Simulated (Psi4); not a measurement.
# UPBE/def2-SVP (core potential) run of InSiH3ClO (SMILES [SiH3][O][In][Cl])

Aim: the vertical doublet–quartet gap of InSiH3ClO at UPBE/def2-SVP (core potential), from 2 runs. 

Program for the calculation: Psi4 1.11.

## 1. Starting point

InSiH3ClO has 7 atoms, charge 0, and is taken as a doublet. SMILES: `[SiH3][O][In][Cl]`. Geometry: relaxed at PBE0-D4/def2-TZVP. This is one conformer, not always the lowest.

Bond lengths: Si1–O2 1.634 Å, O2–In3 1.993 Å, In3–Cl4 2.351 Å, Si1–H5 1.491 Å, Si1–H6 1.486 Å, Si1–H7 1.491 Å. Angles: Si1–O2–In3 137.3°, O2–In3–Cl4 115.6°, O2–Si1–H5 111.6°, O2–Si1–H6 108.5°, O2–Si1–H7 111.6°, H5–Si1–H6 108.8°, H5–Si1–H7 107.5°, H6–Si1–H7 108.8°.

## 2. A single-point energy at UPBE/def2-SVP (core potential)

File job.dat:

```
memory 2.2 GB

molecule molecule1 {
  0 2
  Si     0.016600     1.144600     0.460800
  O      0.203700    -0.441600     0.114500
  In    -0.437600    -1.723300    -1.270600
  Cl     0.330700    -3.933200    -1.041200
  H      0.496200     2.009500    -0.655300
  H      0.803700     1.457800     1.681900
  H     -1.413400     1.486100     0.709900
  symmetry c1
}

set {
  basis                def2-SVP
  reference            uks
  puream               true
  e_convergence        1e-09
  d_convergence        1e-08
  scf_type             pk
  dft_radial_points    99
  dft_spherical_points 590
  maxiter              100
}

result = energy('pbe')
```

Command:

```sh
$ psi4 -i job.dat -o job.out -n 1
```

job.out:

```text
[...]
    !!!  WARNING: ECP capability is in beta. Please check occupations closely.  !!!
[...]
  Running in c1 symmetry.
[...]
  Nuclear repulsion =  283.742748487817153
[...]
  Multiplicity = 2
[...]
  Nalpha       = 32
  Nbeta        = 31
[...]
    Number of basis functions: 91
[...]
   @UKS iter   1: -1015.84533975929367   -7.81677e-01   9.78951e-03 DIIS/ADIIS
[...]
   @UKS iter  13: -1016.20584693137459   -1.71667e-11   8.92858e-09 DIIS
[...]
   @S^2 Observed:                7.518399553E-01
[...]
    Orbital Energies [Eh]
    ---------------------
    Alpha Occupied:
       1A   -100.626231     2A    -65.416711     3A    -18.759751
       4A     -9.160829     5A     -6.990250     6A     -6.982173
       7A     -6.981741     8A     -5.068839     9A     -4.509510
      10A     -3.484899    11A     -3.482331    12A     -3.482302
      13A     -2.954661    14A     -2.950186    15A     -2.947304
      16A     -0.873471    17A     -0.751012    18A     -0.718540
      19A     -0.717324    20A     -0.716705    21A     -0.711237
      22A     -0.690406    23A     -0.480937    24A     -0.402361
      25A     -0.343090    26A     -0.333242    27A     -0.332906
      28A     -0.279315    29A     -0.277929    30A     -0.273145
      31A     -0.258978    32A     -0.213973
[...]
  @UKS Final Energy: -1016.20584693137459
   => Energetics <=
    Nuclear Repulsion Energy =            283.7427484878171526
    One-Electron Energy =               -2042.7543679386760687
    Two-Electron Energy =                 818.0189610605625603
    DFT Exchange-Correlation Energy =     -75.2131885410782388
    Empirical Dispersion Energy =           0.0000000000000000
    VV10 Nonlocal Energy =                  0.0000000000000000
    Total Energy =                      -1016.2058469313745945
  UHF NO Occupations:
  HONO-2 :   30  A 1.9998621
  HONO-1 :   31  A 1.9994580
[...]
 Multipole Moments:
 ------------------------------------------------------------------------------------
     Multipole            Electronic (a.u.)      Nuclear  (a.u.)        Total (a.u.)
 ------------------------------------------------------------------------------------
 L = 1.  Multiply by 2.5417464519 to convert [e a0] to [Debye]
 Dipole X            :        -18.2864636           17.7941357           -0.4923278
 Dipole Y            :        -22.6325521           23.0309262            0.3983741
 Dipole Z            :        -34.2126145           33.6771639           -0.5354505
 Magnitude           :                                                    0.8293346
[...]
```

Wall time 15 s (1 thread of Intel Xeon 6975P-C (Granite Rapids), shared host); peak memory 1.1 GiB.

## 3. The quartet: energy and gradient at UPBE/def2-SVP (core potential)

File clh3inosi.json:

```json
{
 "schema_name": "qcschema_input",
 "schema_version": 1,
 "molecule": {
  "schema_name": "qcschema_molecule",
  "schema_version": 2,
  "symbols": ["Si", "O", "In", "Cl", "H", "H", "H"],
  "geometry": [0.03136945, 2.16298052, 0.8707858, 0.38493721, -0.83450306, 0.21637364, -0.82694415, -3.25656503, -2.40108601, 0.62493243, -7.43267079, -1.96758284, 0.9376821, 3.79740465, -1.23833753, 1.51877289, 2.75484274, 3.17833037, -2.6709389, 2.80832199, 1.34151658],
  "molecular_charge": 0,
  "molecular_multiplicity": 4,
  "fix_symmetry": "c1"
 },
 "driver": "gradient",
 "model": {
  "method": "pbe",
  "basis": "def2-SVP"
 },
 "keywords": {
  "reference": "uks",
  "puream": true,
  "e_convergence": 1e-09,
  "d_convergence": 1e-08,
  "scf_type": "pk",
  "dft_radial_points": 99,
  "dft_spherical_points": 590,
  "maxiter": 100,
  "scf_properties": ["DIPOLE", "LOWDIN_CHARGES", "MULLIKEN_CHARGES"]
 }
}
```

Command:

```sh
$ psi4 --qcschema clh3inosi.json -n 1 --memory 2200MB
```

stdout (excerpt; [...] marks lines left out):

```text
[...]
    !!!  WARNING: ECP capability is in beta. Please check occupations closely.  !!!
[...]
  Running in c1 symmetry.
[...]
  Nuclear repulsion =  283.742748805368649
[...]
  Multiplicity = 4
[...]
  Nalpha       = 33
  Nbeta        = 30
[...]
    Number of basis functions: 91
[...]
   @UKS iter   1: -1015.56290304502261   -4.84155e-01   9.95074e-03 DIIS/ADIIS
[...]
   @UKS iter  26: -1016.02520954728232   -1.22782e-11   4.43798e-09 DIIS
[...]
   @S^2 Observed:                3.753411474E+00
[...]
  @UKS Final Energy: -1016.02520954728232
   => Energetics <=
    Nuclear Repulsion Energy =            283.7427488053686488
    One-Electron Energy =               -2041.6075903863188614
    Two-Electron Energy =                 816.9720629279067907
    DFT Exchange-Correlation Energy =     -75.1324308942388370
    Empirical Dispersion Energy =           0.0000000000000000
    VV10 Nonlocal Energy =                  0.0000000000000000
    Total Energy =                      -1016.0252095472823157
  UHF NO Occupations:
  HONO-2 :   31  A 1.0000000
  HONO-1 :   32  A 1.0000000
[...]
 Multipole Moments:
[...]
  Mulliken Charges: (a.u.)
   Center  Symbol    Alpha    Beta     Spin     Total
       1    SI     6.74944  6.75866 -0.00922  0.49190
       2     O     4.44861  3.93611  0.51250 -0.38471
       3    IN    11.33794  9.62152  1.71642  0.04053
       4    CL     8.81189  8.23266  0.57923 -0.04455
       5     H     0.56228  0.46104  0.10124 -0.02331
       6     H     0.52762  0.52886 -0.00123 -0.05648
       7     H     0.56222  0.46116  0.10107 -0.02338
   Total alpha = 33.00000, Total beta = 30.00000, Total charge = -0.00000
  Lowdin Charges: (a.u.)
[...]
  -Total Gradient:
     Atom            X                  Y                   Z
    ------   -----------------  -----------------  -----------------
       1       -0.008248701728    -0.013818759834    -0.016853613632
       2       -0.017639337105    -0.014182583134    -0.030010180211
       3        0.032047138361    -0.000502925188     0.044574946188
       4       -0.013381332524     0.035678581488    -0.005069547582
       5       -0.000718930422    -0.003713607033     0.009425055308
       6       -0.002077154298    -0.002659786549    -0.003908409202
       7        0.009980010230    -0.000795327350     0.001790427621
[...]
```

The result, in JSON:

```text
{
 "driver": "gradient",
 "model": {
  "method": "pbe",
  "basis": "def2-SVP"
 },
 "success": true,
 "return_result": [-0.008248701727667423, -0.013818759834233904, -0.016853613632327093, -0.01763933710545175, -0.014182583133656446, -0.030010180210871592, 0.03204713836097722, -0.0005029251880385513, 0.04457494618833263, -0.01338133252384012, 0.03567858148805875, -0.0050695475818098, -0.0007189304223166187, -0.003713607032916108, 0.00942505530790605, -0.0020771542979667046, -0.0026597865486298056, -0.003908409202183771, 0.009980010230470099, -0.0007953273504831895, 0.0017904276212501874],
 "properties": {
  "calcinfo_nbasis": 91,
  "calcinfo_nmo": 91,
  "calcinfo_nalpha": 33,
  "calcinfo_nbeta": 30,
  "calcinfo_natom": 7,
  "nuclear_repulsion_energy": 283.74274880536865,
  "return_energy": -1016.0252095472823,
  "return_gradient": [-0.008248701727667423, -0.013818759834233904, -0.016853613632327093, -0.01763933710545175, -0.014182583133656446, -0.030010180210871592, 0.03204713836097722, -0.0005029251880385513, 0.04457494618833263, -0.01338133252384012, 0.03567858148805875, -0.0050695475818098, -0.0007189304223166187, -0.003713607032916108, 0.00942505530790605, -0.0020771542979667046, -0.0026597865486298056, -0.003908409202183771, 0.009980010230470099, -0.0007953273504831895, 0.0017904276212501874],
  "scf_one_electron_energy": -2041.6075903863189,
  "scf_two_electron_energy": 816.9720629279068,
  "scf_xc_energy": -75.13243089423884,
  "scf_dipole_moment": [-0.015890814451282154, 1.1363459057207237, 0.4121369183695407],
  "scf_total_energy": -1016.0252095472823,
  "scf_total_gradient": [-0.008248701727667423, -0.013818759834233904, -0.016853613632327093, -0.01763933710545175, -0.014182583133656446, -0.030010180210871592, 0.03204713836097722, -0.0005029251880385513, 0.04457494618833263, -0.01338133252384012, 0.03567858148805875, -0.0050695475818098, -0.0007189304223166187, -0.003713607032916108, 0.00942505530790605, -0.0020771542979667046, -0.0026597865486298056, -0.003908409202183771, 0.009980010230470099, -0.0007953273504831895, 0.0017904276212501874],
  "scf_iterations": 26
 }
}
```

Run time: 32 s. Hardware: 1 thread of Intel Xeon 6975P-C (Granite Rapids), shared host; peak memory 1.1 GiB.

## 4. Summary of results

At UPBE/def2-SVP (core potential):

| quantity | value |
| --- | --- |
| doublet: total energy | -1016.20585 Eh |
| doublet: dipole moment | 2.11 D |
| doublet: HOMO energy (highest over α and β) | -5.82 eV |
| doublet: LUMO energy (lowest over α and β) | -5.03 eV |
| doublet: ⟨S²⟩ | 0.752 |
| quartet: total energy | -1016.02521 Eh |
| quartet: dipole moment | 3.07 D |
| quartet: HOMO energy (highest over α and β) | -2.39 eV |
| quartet: ⟨S²⟩ | 3.753 |
| quartet: largest force on an atom | 2.823 eV/Å |
| vertical energy of the quartet above the doublet | 4.915 eV |

**Reading.** At this shape the quartet lies 4.92 eV (113 kcal/mol) above the doublet. Mulliken charges (quartet) run from -0.38 on O2 to +0.49 on Si1; they depend strongly on the basis.
